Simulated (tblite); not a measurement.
# CH8OSi2: the cost of one run

Programs: tblite 0.8.0 and PySCF 2.14.0. All values are calculated, for the isolated system unless a continuum is named. Atoms count from 0, parts from 1.

## 1. The system as given

12 atoms, charge 0, multiplicity 1; geometry: distance geometry start.

## 2. Relaxing the cluster with GFN2-xTB

What the job is given:

```
{"job": {"kind": "relax", "xc": "GFN2-xTB", "basis": "xTB"}, "charge": 0, "multiplicity": 1}
C     -0.304518    -0.106974     0.564876
Si    -0.824171    -1.857350     0.275893
O      0.433679     0.302881    -0.497485
Si    -0.207991     0.702436    -2.126528
H     -1.146152     0.486977     0.668512
H      0.262208    -0.056170     1.414543
H     -1.008562    -2.076654    -1.121186
H     -2.086394    -2.097188     0.928666
H      0.127341    -2.733745     0.800049
H     -0.655267     2.037746    -2.146842
H     -1.285141    -0.167180    -2.422790
H      0.808598     0.561400    -3.113724
```

With the program's defaults for keys left out, this is: GFN2-xTB geometry optimisation, gas phase.

On the command line:

```
> OMP_NUM_THREADS=1 python cluster_run.py task.json out
```

The driver reads the jobs from task.json and runs them one after another.

**Question.** How long does this first job take on 1 thread of Arm Neoverse V1, shared host?

About 1.9 s.
